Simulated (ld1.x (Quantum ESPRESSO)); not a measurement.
# Holmium: generating and testing a PAW potential

Task: generate the file, and judge it by its errors in other configurations, its logarithmic derivatives, its ghosts and its cutoff.

Program: ld1.x (Quantum ESPRESSO) 7.5. Reference atom: PBE, scalar-relativistic, spherical and spin-unpolarised. All values are calculated.

## (1) The design

The settings as typed:

* element: holmium (Ho, Z = 67)
* type: PAW
* frozen core: [Kr] 4d10
* valence charge: 21
* reference configuration: 4f11 5s2 5p6 5d0 6s2 6p0
* partial waves: 5s (bound): rcut 1.65, rcutus 1.90 bohr; 6s (bound): rcut 1.65, rcutus 1.90 bohr; 5p (bound): rcut 2.00, rcutus 2.25 bohr; 6p (bound, empty): rcut 2.00, rcutus 2.25 bohr; 5d (bound, empty): rcut 1.90, rcutus 2.20 bohr; 5d channel at 4.25 Ry: rcut 1.90, rcutus 2.20 bohr; 4f (bound): rcut 1.25, rcutus 1.50 bohr; 4f channel at 0.1 Ry: rcut 1.25, rcutus 1.50 bohr
* local potential: all-electron potential smoothed inside 2.10 bohr (lloc = -1)
* core correction: a·sin(br)/r model core, default radius (core density twice the valence density)
* augmentation charge: BESSEL, radius 1.10 bohr

## (2) Generating the potential

The input, Ho.in:

```
 &input
   title='Ho', zed=67., rel=1, dft='PBE', iswitch=3,
   config='[Xe] 4f11 5d0 6s2 6p0',
   nld=4, rlderiv=2.45, eminld=-6.0, emaxld=5.0, deld=0.02
 /
 &inputp
   pseudotype=3, lpaw=.true., tm=.true., lloc=-1, rcloc=2.10,
   nlcc=.true.,
   which_augfun='BESSEL', rmatch_augfun=1.10,
   file_pseudopw='Ho.UPF', file_wfcaegen='ae.wfc', file_wfcncgen='nc.wfc', file_beta='beta', file_chi='chi', file_wfcusgen='us.wfc'
 /
8
5S  1  0   2.00   0.00  1.65  1.90  0.0
6S  2  0   2.00   0.00  1.65  1.90  0.0
5P  2  1   6.00   0.00  2.00  2.25  0.0
6P  3  1   0.00   0.00  2.00  2.25  0.0
5D  3  2   0.00   0.00  1.90  2.20  0.0
5D  3  2   0.00   4.25  1.90  2.20  0.0
4F  4  3  11.00   0.00  1.25  1.50  0.0
4F  4  3   0.00   0.10  1.25  1.50  0.0
 &test
   configts(1)='4f11 5s2 5p6 5d0 6s2 6p0'
 /
```

The run is started by

```console
$ ld1.x < Ho.in > Ho.out
```

The output, Ho.out (without the banner and most projector matrices):

```text
     Program LD1 v.7.5
     --------------------------- All-electron run ----------------------------

     Ho
     scalar relativistic calculation

     atomic number is 67.00
     dft =PBE   lsd =0 sic =0 latt =0  beta=0.20 tr2=1.0E-14
     Exchange-correlation= PBE
                           (   1   4   3   4   0   0   0)
     mesh =1265 r(mesh) =  99.01857 a.u. xmin = -7.00 dx = 0.01250
     1 Ry =  13.60569312 eV, c = 137.03599908

     n l     nl                  e(Ry)          e(Ha)          e(eV)
     1 0     1S 1( 2.00)     -4079.2450     -2039.6225    -55500.9551
     2 0     2S 1( 2.00)      -682.3114      -341.1557     -9283.3201
     2 1     2P 1( 6.00)      -604.4129      -302.2064     -8223.4560
     3 0     3S 1( 2.00)      -152.3901       -76.1951     -2073.3734
     3 1     3P 1( 6.00)      -128.5900       -64.2950     -1749.5567
     4 0     4S 1( 2.00)       -30.0998       -15.0499      -409.5280
     4 1     4P 1( 6.00)       -22.2694       -11.1347      -302.9907
     3 2     3D 1(10.00)       -98.4148       -49.2074     -1339.0017
     5 0     5S 1( 2.00)        -3.7025        -1.8513       -50.3753
     5 1     5P 1( 6.00)        -1.9011        -0.9505       -25.8656
     4 2     4D 1(10.00)       -11.6975        -5.8488      -159.1532
     4 3     4F 1(11.00)        -0.2309        -0.1155        -3.1421
     5 2     5D 1( 0.00)        -0.0766        -0.0383        -1.0416
     6 0     6S 1( 2.00)        -0.2784        -0.1392        -3.7880
     6 1     6P 1( 0.00)        -0.0843        -0.0421        -1.1463

     final scf error:  9.4E-15 reached in  24 iterations

     Etot =  -25232.704068 Ry,  -12616.352034 Ha, -343308.428208 eV

     Ekin =   27292.082600 Ry,   13646.041300 Ha,  371327.700542 eV
     Encl =  -61840.447780 Ry,  -30920.223890 Ha, -841382.155078 eV
     Eh   =    9856.161961 Ry,    4928.080980 Ha,  134099.915006 eV
     Exc  =    -540.500848 Ry,    -270.250424 Ha,   -7353.888677 eV

     normalization and overlap integrals

     s(1S/1S) =  1.000000  <r> =   0.0207  <r2> =    0.0006  r(max) =   0.0132
     s(2S/2S) =  1.000000  <r> =   0.0881  <r2> =    0.0092  r(max) =   0.0749
     s(2P/2P) =  1.000000  <r> =   0.0781  <r2> =    0.0074  r(max) =   0.0605
     s(3S/3S) =  1.000000  <r> =   0.2298  <r2> =    0.0604  r(max) =   0.2113
     s(3P/3P) =  1.000000  <r> =   0.2289  <r2> =    0.0607  r(max) =   0.2086
     s(4S/4S) =  1.000000  <r> =   0.5188  <r2> =    0.3038  r(max) =   0.4821
     s(4P/4P) =  1.000000  <r> =   0.5501  <r2> =    0.3443  r(max) =   0.5068
     s(3D/3D) =  1.000000  <r> =   0.2079  <r2> =    0.0507  r(max) =   0.1687
     s(5S/5S) =  1.000000  <r> =   1.2768  <r2> =    1.8375  r(max) =   1.1420
     s(5P/5P) =  1.000000  <r> =   1.5214  <r2> =    2.6430  r(max) =   1.2941
     s(4D/4D) =  1.000000  <r> =   0.5964  <r2> =    0.4131  r(max) =   0.5261
     s(4F/4F) =  1.000001  <r> =   0.8561  <r2> =    1.0316  r(max) =   0.5261
     s(5D/5D) =  1.000000  <r> =   3.5967  <r2> =   16.9538  r(max) =   2.1071
     s(6S/6S) =  1.000000  <r> =   4.0657  <r2> =   18.8738  r(max) =   3.4308
     s(6P/6P) =  1.000000  <r> =   5.9222  <r2> =   40.6555  r(max) =   4.7484

     ------------------------ End of All-electron run ------------------------

     --------------------- Generating PAW atomic setup --------------------

      Generating local potential from pseudized AE potential:
      Matching radius rcloc =   2.1000

      Local pseudo, rcloc= 2.107 Estimated cut-off energy=     5.65 Ry

      Computing core charge for nlcc:

       r > 0.71 : true rho core
       r < 0.71 : rho core = a sin(br)/r    a=  62.25  b=   3.64

      Integrated core pseudo-charge :  16.92
      Wfc-us  5S rcutus= 1.907  Estimated cut-off energy=    14.84 Ry
      Wfc-us  6S rcutus= 1.907  Estimated cut-off energy=    29.15 Ry
      Wfc-us  5P rcutus= 2.271  Estimated cut-off energy=    16.33 Ry
      Wfc-us  6P rcutus= 2.271  Estimated cut-off energy=    29.50 Ry
      Wfc-us  5D rcutus= 2.215  Estimated cut-off energy=    22.65 Ry
      Wfc-us  5D rcutus= 2.215  Estimated cut-off energy=    42.91 Ry
      Wfc-us  4F rcutus= 1.485  Estimated cut-off energy=    72.34 Ry
      Wfc-us  4F rcutus= 1.485  Estimated cut-off energy=    79.35 Ry

     Required augmentation: BESSEL   radius:    1.100000
     Suggested rho cutoff for augmentation: 124.61 Ry

     Estimated PAW energy = -829.597169 Ryd

     The PAW screened D coefficients
     4.87800     1.74904     0.00000     0.00000     0.00000     0.00000
     0.00000     0.00000
     1.74904     0.57082     0.00000     0.00000     0.00000     0.00000
     0.00000     0.00000
     0.00000     0.00000     0.04951     0.24528     0.00000     0.00000
     0.00000     0.00000
     0.00000     0.00000     0.24528     0.05493     0.00000     0.00000
     0.00000     0.00000
     0.00000     0.00000     0.00000     0.00000     0.00622     0.04868
     0.00000     0.00000
     0.00000     0.00000     0.00000     0.00000     0.04868    -0.81064
     0.00000     0.00000
     0.00000     0.00000     0.00000     0.00000     0.00000     0.00000
    -2.47527    -1.23026
     0.00000     0.00000     0.00000     0.00000     0.00000     0.00000
    -1.23026    -0.60885

     The PAW descreened D coefficients (US)
    -3.16922    -1.14414     0.00000     0.00000     0.00000     0.00000
     0.00000     0.00000
    -1.14414    -0.47830     0.00000     0.00000     0.00000     0.00000
     0.00000     0.00000
     0.00000     0.00000     0.73485    -0.92540     0.00000     0.00000
     0.00000     0.00000
     0.00000     0.00000    -0.92540    -0.57328     0.00000     0.00000
     0.00000     0.00000
     0.00000     0.00000     0.00000     0.00000    -0.14612    -1.24424
     0.00000     0.00000
     0.00000     0.00000     0.00000     0.00000    -1.24424    -5.03495
     0.00000     0.00000
     0.00000     0.00000     0.00000     0.00000     0.00000     0.00000
     3.89287     2.24794
     0.00000     0.00000     0.00000     0.00000     0.00000     0.00000
     2.24794     1.29194

     ------------------- End of pseudopotential generation -------------------

     [... the all-electron block is printed once more ...]


     Computing logarithmic derivative in   2.46348
     Computing logarithmic derivative in   2.46348
     Computing the partial wave expansion
     R is outside the sphere for l=    0 j= 0.00
     R is outside the sphere for l=    0 j= 0.00
     R is outside the sphere for l=    1 j= 0.00
     R is outside the sphere for l=    1 j= 0.00
     R is outside the sphere for l=    2 j= 0.00
     R is outside the sphere for l=    2 j= 0.00
     R is outside the sphere for l=    3 j= 0.00
     R is outside the sphere for l=    3 j= 0.00

     ---------------------- Testing the pseudopotential ----------------------

     Ho
     scalar relativistic calculation

     atomic number is 67.00   valence charge is 21.00
     dft = SLA  PW   PBX  PBC   lsd =0 sic =0 latt =0  beta=0.20 tr2=1.0E-14
     mesh =1265 r(mesh) =  99.01857 xmin = -7.00 dx = 0.01250

     n l     nl             e AE (Ry)        e PS (Ry)    De AE-PS (Ry)
     4 3     4F   1(11.00)       -0.23094       -0.23104        0.00010
     1 0     5S   1( 2.00)       -3.70252       -3.70264        0.00013
     2 1     5P   1( 6.00)       -1.90109       -1.90119        0.00010
     3 2     5D   1( 0.00)       -0.07655       -0.07662        0.00006
     2 0     6S   1( 2.00)       -0.27842       -0.27846        0.00005
     3 1     6P   1( 0.00)       -0.08425       -0.08430        0.00004

     eps = 4.6E-15  iter = 11

     Etot =  -25232.704068 Ry,  -12616.352034 Ha, -343308.428208 eV
     Etotps =  -829.597178 Ry,    -414.798589 Ha,  -11287.244618 eV

     Ekin =     636.400997 Ry,     318.200498 Ha,    8658.676665 eV
     Encl =   -1251.865336 Ry,    -625.932668 Ha,  -17032.495596 eV
     Ehrt =     326.367839 Ry,     163.183920 Ha,    4440.460666 eV
     Ecxc =    -540.500678 Ry,    -270.250339 Ha,   -7353.886354 eV
     (Ecc =     -50.741469 Ry,     -25.370735 Ha,    -690.372860 eV)

     ---------------------- End of pseudopotential test ----------------------
```

Run time: 1.9 s. Hardware: 1 thread of Neoverse-V2, shared host. (Generation and the later configuration tests together.)

All-electron and pseudo partial waves u(r) = r·R(r), from the program's wave files:

```csv
r (bohr),6p AE,6p PS
0.113,-0.0327,-0.0092
0.225,-0.0350,-0.0351
0.338,0.0678,-0.0748
0.450,0.0963,-0.1223
0.563,0.0533,-0.1722
0.675,-0.0161,-0.2173
0.788,-0.0826,-0.2530
0.900,-0.1318,-0.2746
1.013,-0.1616,-0.2806
1.125,-0.1729,-0.2709
1.238,-0.1691,-0.2472
1.350,-0.1537,-0.2128
1.463,-0.1297,-0.1712
1.575,-0.1001,-0.1265
1.688,-0.0665,-0.0811
1.800,-0.0311,-0.0379
1.913,0.0053,0.0031
2.025,0.0414,0.0410
2.138,0.0770,0.0770
2.250,0.1112,0.1112
2.363,0.1442,0.1442
2.475,0.1752,0.1752
2.588,0.2047,0.2047
2.700,0.2321,0.2321
2.813,0.2579,0.2579
2.925,0.2817,0.2817
```

## (3) Configuration tests

The input, Ho.test.in:

```
 &input
   title='Ho', zed=67., rel=1, dft='PBE', iswitch=2,
   config='[Xe] 4f11 5d0 6s2 6p0'
 /
 &test
   file_pseudo='Ho.UPF', nconf=8,
   configts(1)='4f11 5s2 5p6 5d0 6s2 6p0',
   configts(2)='4f11 5s2 5p6 5d0 6s1 6p0',
   configts(3)='4f11 5s2 5p6 5d0 6s0 6p0',
   configts(4)='4f10 5s2 5p6 5d0 6s0 6p0',
   configts(5)='4f11 5s2 5p6 5d0 6s0 6p2',
   configts(6)='4f12 5s2 5p6 5d0 6s0 6p0',
   configts(7)='4f11 5s2 5p6 5d1 6s1 6p0',
   configts(8)='4f11 5s2 5p6 5d0 6s1 6p1'
 /
```

The run is started by

```console
$ ld1.x < Ho.test.in > Ho.test.out
```

Ho.test.out, the pseudopotential blocks, each with the warnings that came before it:

```text
     ---------------------- Testing the pseudopotential ----------------------

     Ho
     scalar relativistic calculation

     atomic number is 67.00   valence charge is 21.00
     dft =SLA  PW   PBX  PBC   lsd =0 sic =0 latt =0  beta=0.20 tr2=1.0E-14
     mesh =1265 r(mesh) =  99.01857 xmin = -7.00 dx = 0.01250

     n l     nl             e AE (Ry)        e PS (Ry)    De AE-PS (Ry)
     4 3     4F   1(11.00)       -0.23094       -0.23104        0.00010
     1 0     5S   1( 2.00)       -3.70252       -3.70264        0.00013
     2 1     5P   1( 6.00)       -1.90109       -1.90119        0.00010
     3 2     5D   1( 0.00)       -0.07655       -0.07662        0.00006
     2 0     6S   1( 2.00)       -0.27842       -0.27846        0.00005
     3 1     6P   1( 0.00)       -0.08425       -0.08430        0.00004

     eps = 4.6E-15  iter = 11

     Etot =  -25232.704068 Ry,  -12616.352034 Ha, -343308.428208 eV
     Etotps =  -829.597178 Ry,    -414.798589 Ha,  -11287.244618 eV

     Ekin =     636.400997 Ry,     318.200498 Ha,    8658.676665 eV
     Encl =   -1251.865336 Ry,    -625.932668 Ha,  -17032.495596 eV
     Ehrt =     326.367839 Ry,     163.183920 Ha,    4440.460666 eV
     Ecxc =    -540.500678 Ry,    -270.250339 Ha,   -7353.886354 eV
     (Ecc =     -50.741469 Ry,     -25.370735 Ha,    -690.372860 eV)

     ---------------------- End of pseudopotential test ----------------------

     ---------------------- Testing the pseudopotential ----------------------

     Ho
     [...]
     n l     nl             e AE (Ry)        e PS (Ry)    De AE-PS (Ry)
     4 3     4F   1(11.00)       -0.70925       -0.70892       -0.00033
     1 0     5S   1( 2.00)       -4.18590       -4.18615        0.00025
     2 1     5P   1( 6.00)       -2.38334       -2.38352        0.00018
     3 2     5D   1( 0.00)       -0.49731       -0.49738        0.00007
     2 0     6S   1( 1.00)       -0.65789       -0.65792        0.00003
     3 1     6P   1( 0.00)       -0.40079       -0.40083        0.00004

     eps = 1.7E-15  iter = 13

     Etot =  -25232.240386 Ry,  -12616.120193 Ha, -343302.119493 eV
     Etotps =  -829.133285 Ry,    -414.566643 Ha,  -11280.933040 eV
     dEtot_ae =       0.463682 Ry
     dEtot_ps =       0.463892 Ry,   Delta E=      -0.000210 Ry

     [...]
     ---------------------- End of pseudopotential test ----------------------

     ---------------------- Testing the pseudopotential ----------------------

     Ho
     [...]
     n l     nl             e AE (Ry)        e PS (Ry)    De AE-PS (Ry)
     4 3     4F   1(11.00)       -1.26996       -1.26888       -0.00108
     1 0     5S   1( 2.00)       -4.75287       -4.75346        0.00059
     2 1     5P   1( 6.00)       -2.94598       -2.94638        0.00041
     3 2     5D   1( 0.00)       -0.99377       -0.99393        0.00016
     2 0     6S   1( 0.00)       -1.08035       -1.08048        0.00013
     3 1     6P   1( 0.00)       -0.75086       -0.75116        0.00030

     eps = 7.7E-15  iter = 15

     Etot =  -25231.372311 Ry,  -12615.686156 Ha, -343290.308738 eV
     Etotps =  -828.264805 Ry,    -414.132403 Ha,  -11269.116766 eV
     dEtot_ae =       1.331757 Ry
     dEtot_ps =       1.332373 Ry,   Delta E=      -0.000616 Ry

     [...]
     ---------------------- End of pseudopotential test ----------------------

     Warning: n=4, l=3 expected 0 nodes, found 1
     ---------------------- Testing the pseudopotential ----------------------

     Ho
     [...]
     n l     nl             e AE (Ry)        e PS (Ry)    De AE-PS (Ry)
     4 3     4F   1(10.00)       -2.57904       -2.59326        0.01422  !
     1 0     5S   1( 2.00)       -5.88984       -5.88612       -0.00372
     2 1     5P   1( 6.00)       -4.00596       -4.00570       -0.00026
     3 2     5D   1( 0.00)       -1.83203       -1.82985       -0.00218
     2 0     6S   1( 0.00)       -1.71921       -1.70501       -0.01420  !
     3 1     6P   1( 0.00)       -1.29305       -1.28998       -0.00307

     eps = 2.8E-15  iter = 15

     Etot =  -25229.464161 Ry,  -12614.732080 Ha, -343264.347028 eV
     Etotps =  -826.354716 Ry,    -413.177358 Ha,  -11243.128673 eV
     dEtot_ae =       3.239907 Ry
     dEtot_ps =       3.242462 Ry,   Delta E=      -0.002555 Ry

     [...]
     ---------------------- End of pseudopotential test ----------------------

     ---------------------- Testing the pseudopotential ----------------------

     Ho
     [...]
     n l     nl             e AE (Ry)        e PS (Ry)    De AE-PS (Ry)
     4 3     4F   1(11.00)       -0.43731       -0.43748        0.00018
     1 0     5S   1( 2.00)       -3.91642       -3.91688        0.00046
     2 1     5P   1( 6.00)       -2.11234       -2.11272        0.00038
     3 2     5D   1( 0.00)       -0.22294       -0.22301        0.00007
     2 0     6S   1( 0.00)       -0.38958       -0.38957       -0.00001
     3 1     6P   1( 2.00)       -0.17001       -0.17001        0.00000

     eps = 6.8E-16  iter = 14

     Etot =  -25232.289782 Ry,  -12616.144891 Ha, -343302.791566 eV
     Etotps =  -829.182709 Ry,    -414.591355 Ha,  -11281.605484 eV
     dEtot_ae =       0.414286 Ry
     dEtot_ps =       0.414469 Ry,   Delta E=      -0.000183 Ry

     [...]
     ---------------------- End of pseudopotential test ----------------------
```

3 tests gave no usable energy difference (4f12 5s2 5p6 5d0 6s0 6p0; 4f11 5s2 5p6 5d1 6s1 6p0; 4f11 5s2 5p6 5d0 6s1 6p1); the test run stopped with "negative rho".

The tests as a table, with energies relative to 4f11 5s2 5p6 5d0 6s2 6p0. A star marks tests that logged a warning.

| valence configuration | charge | ΔE all-electron (eV) | error AE − PS (meV) |
| --- | --- | --- | --- |
| 4f11 5s2 5p6 5d0 6s1 6p0 | +1 | 6.309 | -2.9 |
| 4f11 5s2 5p6 5d0 6s0 6p0 | +2 | 18.119 | -8.4 |
| 4f10 5s2 5p6 5d0 6s0 6p0 * | +3 | 44.081 | -35 |
| 4f11 5s2 5p6 5d0 6s0 6p2 | 0 | 5.637 | -2.5 |

## (4) Logarithmic derivatives

Taken from the files of the generation run. The phase is arctan(r·u′/u) with u = r·R, unwrapped, with energies in Ry. A pole is an energy at which the radial function vanishes at the test radius. The pseudo phase is shifted by a multiple of π to meet the all-electron one at the reference energy. Levels narrower than the energy grid can be missing from the poles. Left out: s, p, d, where the overlap operator is not positive , so their phases aren't trusted. The last column is the largest difference on the grid between −1 and +1 Ry.

```tsv
channel	radius (bohr)	reference (Ry)	poles AE	poles PS	window around the reference with phases within 0.05 rad (Ry)	largest difference near zero (rad)
f	2.46	-0.23	-0.17	-0.17	the whole range	0.004
```

Phases (rad) along the scan:

```csv
E (Ry),f AE,f PS
-6.00,1.417,1.417
-5.48,1.411,1.411
-4.96,1.404,1.404
-4.44,1.396,1.396
-3.92,1.387,1.387
-3.40,1.376,1.376
-2.88,1.363,1.363
-2.36,1.347,1.347
-1.84,1.326,1.326
-1.32,1.296,1.296
-0.80,1.240,1.240
-0.28,0.069,0.065
0.24,-1.859,-1.859
0.76,-1.971,-1.971
1.28,-2.127,-2.127
1.80,-2.462,-2.461
2.32,-3.286,-3.278
2.84,-4.085,-4.077
3.36,-4.405,-4.398
3.88,-4.551,-4.544
4.40,-4.635,-4.628
4.92,-4.694,-4.685
```

## (5) Plane-wave convergence, by spherical Bessel functions

This step uses the generator's waves and projectors in a separate script. Basis: spherical Bessel functions vanishing at 20 bohr, q² up to the cutoff; potential fixed at the reference.

No cutoffs are read. The overlap operator is not positive in s, p, d (lowest eigenvalue -1.825), so the test is not defined there. The ghost test is not conclusive.

## (6) Results

| quantity | value |
| --- | --- |
| cutoffs | not determined |
| bound ghosts | not determined |
| largest test error (AE − PS) | -35 meV, for 4f10 5s2 5p6 5d0 6s0 6p0 (this test logged a warning) (3 tests unsolved) |
| largest phase difference near zero energy, channels read | 0.004 rad |
| lowest eigenvalue of the overlap (Bessel basis) | -1.825 (d) |

What this shows: The overlap operator is not positive definite in s, p, d, so a plane-wave run would break down once the basis is large enough. The worst unpolarised test, 4f10 5s2 5p6 5d0 6s0 6p0, is off by 35 meV on 44.1 eV; by total energies transferability rates as fair where solved. The test run broke off, so later configurations gave nothing; the verdict rests on few tests. No cutoffs are read. Ghosts could not be judged. Near zero energy the phases of the channels with partial waves that could be evaluated agree within 0.004 rad.
